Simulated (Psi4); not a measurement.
# CH7BSi2 (SMILES CB1[SiH2][SiH2]1) at wB97X/6-31G(d) (spherical functions)

Aim: the energy change on altering one bond length of CH7BSi2 at wB97X/6-31G* (spherical functions), from 2 runs. 

The results are computed with Psi4 1.11.

3 further runs of the same task are left out: 3 set aside as unsound or not needed. Runs told in other sessions of the task aren't counted.

**1. The structure to begin with**

CH7BSi2: 11 atoms, total charge 0, spin state singlet. As SMILES, `CB1[SiH2][SiH2]1`. The shape is that of a PBE0-D4/def2-TZVP optimisation.

Bond lengths: C1–B2 1.566 Å, B2–Si3 1.907 Å, B2–Si4 1.907 Å, C1–H5 1.092 Å, C1–H6 1.099 Å, C1–H7 1.092 Å, Si3–H8 1.482 Å, Si3–H9 1.489 Å, Si4–H10 1.489 Å, Si4–H11 1.482 Å. Some angles: C1–B2–Si3 130.2°, C1–B2–Si4 130.2°, Si3–B2–Si4 83.2°, B2–C1–H5 114.1°, B2–C1–H6 106.3°, B2–C1–H7 114.1°, B2–Si3–H8 124.3°, B2–Si3–H9 125.0°, B2–Si4–H10 124.9°, B2–Si4–H11 124.3°. A long bond or contact: Si3–Si4 2.531 Å.

**2. A single-point energy at wB97X/6-31G(d) (spherical functions)**

The input, ch7bsi2.json:

```json
{
 "schema_name": "qcschema_input",
 "schema_version": 1,
 "molecule": {
  "schema_name": "qcschema_molecule",
  "schema_version": 2,
  "symbols": ["C", "B", "Si", "Si", "H", "H", "H", "H", "H", "H", "H"],
  "geometry": [-0.49869872, 3.3892238, 0.18802775, -0.85151059, 0.45920345, -0.03136945, 0.03552685, -2.17053943, 2.26653751, 0.3974094, -1.85741181, -2.49217081, 0.31293865, 4.00962089, 1.98194476, -2.40240882, 4.2123885, 0.096565, 0.56880756, 4.22920707, -1.36627199, -0.90555676, -4.802361, 2.09192682, 1.65710084, -1.84323886, 4.54271263, 2.34137067, -1.25251048, -4.43443132, -0.53139099, -4.48091859, -2.80473151],
  "molecular_charge": 0,
  "molecular_multiplicity": 1,
  "fix_symmetry": "c1"
 },
 "driver": "energy",
 "model": {
  "method": "wb97x",
  "basis": "6-31G*"
 },
 "keywords": {
  "puream": true,
  "e_convergence": 1e-09,
  "d_convergence": 1e-08,
  "scf_type": "pk",
  "dft_radial_points": 99,
  "dft_spherical_points": 590,
  "scf_properties": ["WIBERG_LOWDIN_INDICES", "MULLIKEN_CHARGES", "DIPOLE"]
 }
}
```

Launch:

```
$ psi4 --qcschema ch7bsi2.json -n 1 --memory 2200MB
```

stdout:

```text
[...]
  Running in c1 symmetry.
[...]
  Nuclear repulsion =  181.476428613285663
[...]
  Multiplicity = 1
[...]
  Nalpha       = 23
  Nbeta        = 23
[...]
    Number of basis functions: 78
[...]
   @RKS iter   1:  -645.87971734087432   -6.25249e-01   5.62914e-03 ADIIS/DIIS
[...]
   @RKS iter  12:  -646.00371784745209   -3.41061e-12   4.13314e-09 DIIS
[...]
    Orbital Energies [Eh]
    ---------------------
    Doubly Occupied:
       1A    -66.110415     2A    -66.110397     3A    -10.241678
       4A     -6.840583     5A     -5.377091     6A     -5.377076
       7A     -3.734628     8A     -3.734524     9A     -3.731405
      10A     -3.731369    11A     -3.729594    12A     -3.729536
      13A     -0.827909    14A     -0.716987    15A     -0.614666
      16A     -0.543827    17A     -0.510320    18A     -0.506852
      19A     -0.483468    20A     -0.438660    21A     -0.435281
      22A     -0.345063    23A     -0.308541
[...]
  @RKS Final Energy:  -646.00371784745209
   => Energetics <=
    Nuclear Repulsion Energy =            181.4764286132856625
    One-Electron Energy =               -1251.9108039157795247
    Two-Electron Energy =                 464.0027743393638957
    DFT Exchange-Correlation Energy =     -39.5721168843221207
    Empirical Dispersion Energy =           0.0000000000000000
    VV10 Nonlocal Energy =                  0.0000000000000000
    Total Energy =                       -646.0037178474520942
[...]
 Multipole Moments:
 ------------------------------------------------------------------------------------
     Multipole            Electronic (a.u.)      Nuclear  (a.u.)        Total (a.u.)
 ------------------------------------------------------------------------------------
 L = 1.  Multiply by 2.5417464519 to convert [e a0] to [Debye]
 Dipole X            :         -1.0271819            1.0274886            0.0003067
 Dipole Y            :         -1.9856997            2.0835424            0.0978427
 Dipole Z            :         -0.2099332            0.2159402            0.0060070
 Magnitude           :                                                    0.0980274
[...]
  Mulliken Charges: (a.u.)
   Center  Symbol    Alpha    Beta     Spin     Total
       1     C     3.31558  3.31558  0.00000 -0.63117
       2     B     2.45873  2.45873  0.00000  0.08254
       3    SI     6.96262  6.96262  0.00000  0.07477
       4    SI     6.96260  6.96260  0.00000  0.07480
       5     H     0.41233  0.41233  0.00000  0.17533
       6     H     0.40962  0.40962  0.00000  0.18075
       7     H     0.41232  0.41232  0.00000  0.17535
       8     H     0.51259  0.51259  0.00000 -0.02519
       9     H     0.52050  0.52050  0.00000 -0.04101
      10     H     0.52050  0.52050  0.00000 -0.04101
      11     H     0.51259  0.51259  0.00000 -0.02518
[...]
```

The result, in JSON:

```text
{
 "driver": "energy",
 "model": {
  "method": "wb97x",
  "basis": "6-31G*"
 },
 "success": true,
 "return_result": -646.0037178474521,
 "properties": {
  "calcinfo_nbasis": 78,
  "calcinfo_nmo": 78,
  "calcinfo_nalpha": 23,
  "calcinfo_nbeta": 23,
  "calcinfo_natom": 11,
  "nuclear_repulsion_energy": 181.47642861328566,
  "return_energy": -646.0037178474521,
  "scf_one_electron_energy": -1251.9108039157795,
  "scf_two_electron_energy": 464.0027743393639,
  "scf_xc_energy": -39.57211688432212,
  "scf_dipole_moment": [0.0003066640093929429, 0.09784266757863724, 0.0060069550142047845],
  "scf_total_energy": -646.0037178474521,
  "scf_iterations": 12
 }
}
```

Wall time 18 s (1 thread of Intel Xeon 6975P-C (Granite Rapids), shared host); peak memory 1.5 GiB.

**3. The distorted shape**

The input, ch7bsi2.xyz:

```xyz
11
CH7BSi2
C     -0.950368     1.654942    -0.864084
B     -1.137068     0.104442    -0.980184
Si    -0.667668    -1.287158     0.235816
Si    -0.476168    -1.121458    -2.282384
H     -0.520868     1.983242     0.085216
H     -1.957768     2.090542    -0.912484
H     -0.385468     2.099442    -1.686584
H     -1.165668    -2.679858     0.143416
H      0.876900    -0.975400     2.403900
H      0.552532    -0.801358    -3.310184
H     -0.967668    -2.509758    -2.447784
```

The input, run.py:

```python
import psi4

psi4.set_memory('2200 MB')
psi4.set_num_threads(1)
psi4.set_output_file('output.dat', False)

with open('ch7bsi2.xyz') as f:
    atoms = ''.join(f.readlines()[2:])
molecule = psi4.geometry('0 1\n' + atoms + 'symmetry c1')

options = {'basis': '6-31G*', 'reference': 'rks', 'puream': True, 'e_convergence': 1e-09, 'd_convergence': 1e-08, 'scf_type': 'pk', 'dft_radial_points': 99, 'dft_spherical_points': 590}
psi4.set_options(options)

e, wfn = psi4.energy("wb97x", molecule=molecule, return_wfn=True)
psi4.oeprop(wfn, "MULLIKEN_CHARGES", "WIBERG_LOWDIN_INDICES", "LOWDIN_CHARGES", title="WB97X")
print(f'total energy {e:.8f} hartree = {e * 27.211386:.5f} eV')
```

Launch:

```
$ python run.py
```

output.dat, shortened:

```text
[...]
  Running in c1 symmetry.
[...]
  Nuclear repulsion =  178.284466044443974
[...]
  Multiplicity = 1
[...]
  Nalpha       = 23
  Nbeta        = 23
[...]
    Number of basis functions: 78
[...]
   @RKS iter   1:  -645.71680224567308   -6.79978e-01   5.98977e-03 ADIIS/DIIS
[...]
   @RKS iter  14:  -645.87806304156368   -4.32010e-12   4.07510e-09 DIIS
[...]
  @RKS Final Energy:  -645.87806304156368
   => Energetics <=
    Nuclear Repulsion Energy =            178.2844660444439739
    One-Electron Energy =               -1244.6859109278591404
    Two-Electron Energy =                 459.9828404061012179
    DFT Exchange-Correlation Energy =     -39.4594585642496227
    Empirical Dispersion Energy =           0.0000000000000000
    VV10 Nonlocal Energy =                  0.0000000000000000
    Total Energy =                       -645.8780630415636779
[...]
 Multipole Moments:
 ------------------------------------------------------------------------------------
     Multipole            Electronic (a.u.)      Nuclear  (a.u.)        Total (a.u.)
 ------------------------------------------------------------------------------------
 L = 1.  Multiply by 2.5417464519 to convert [e a0] to [Debye]
 Dipole X            :         -2.0108075            1.6255706           -0.3852369
 Dipole Y            :         -2.1257107            2.2042604            0.0785497
 Dipole Z            :         -1.9129488            1.0554582           -0.8574905
 Magnitude           :                                                    0.9433279
[...]
  Mulliken Charges: (a.u.)
   Center  Symbol    Alpha    Beta     Spin     Total
       1     C     3.31624  3.31624  0.00000 -0.63247
       2     B     2.46395  2.46395  0.00000  0.07210
       3    SI     6.97357  6.97357  0.00000  0.05285
       4    SI     6.95145  6.95145  0.00000  0.09710
       5     H     0.40389  0.40389  0.00000  0.19221
       6     H     0.40773  0.40773  0.00000  0.18454
       7     H     0.41071  0.41071  0.00000  0.17858
       8     H     0.50500  0.50500  0.00000 -0.00999
       9     H     0.54344  0.54344  0.00000 -0.08688
      10     H     0.51371  0.51371  0.00000 -0.02742
      11     H     0.51031  0.51031  0.00000 -0.02061
[...]
```

Standard output:

```text
total energy -645.87806304 hartree = -17575.23728 eV
```

Run time: 21 s. Hardware: 1 thread of Intel Xeon 6975P-C (Granite Rapids), shared host; peak memory 1.5 GiB.

**4. Results**

At wB97X/6-31G* (spherical functions):

```
                                                          quantity          value
                                         first shape: total energy  -646.00372 Eh
                                        first shape: dipole moment         0.25 D
                                          first shape: HOMO energy       -8.40 eV
                                          first shape: LUMO energy        0.80 eV
                                        first shape: HOMO–LUMO gap        9.19 eV
                                     distorted shape: total energy  -645.87806 Eh
                                    distorted shape: dipole moment         2.40 D
                                      distorted shape: HOMO energy       -8.54 eV
                                      distorted shape: LUMO energy       -1.04 eV
                                    distorted shape: HOMO–LUMO gap        7.51 eV
energy change with the Si3–H9 bond stretched from 1.489 to 2.680 Å       3.419 eV
```

**Reading.** With the Si3–H9 bond stretched from 1.489 to 2.680 Å the energy rises by 3.42 eV (330 kJ/mol). The first shape isn't relaxed at this level, so the change isn't measured from a minimum. A restricted reference can't describe the breaking bond well at this length. Mulliken charges (first shape) run from -0.63 on C1 to +0.18 on H6; they depend strongly on the basis. Mulliken charges (distorted shape) run from -0.63 on C1 to +0.19 on H5.
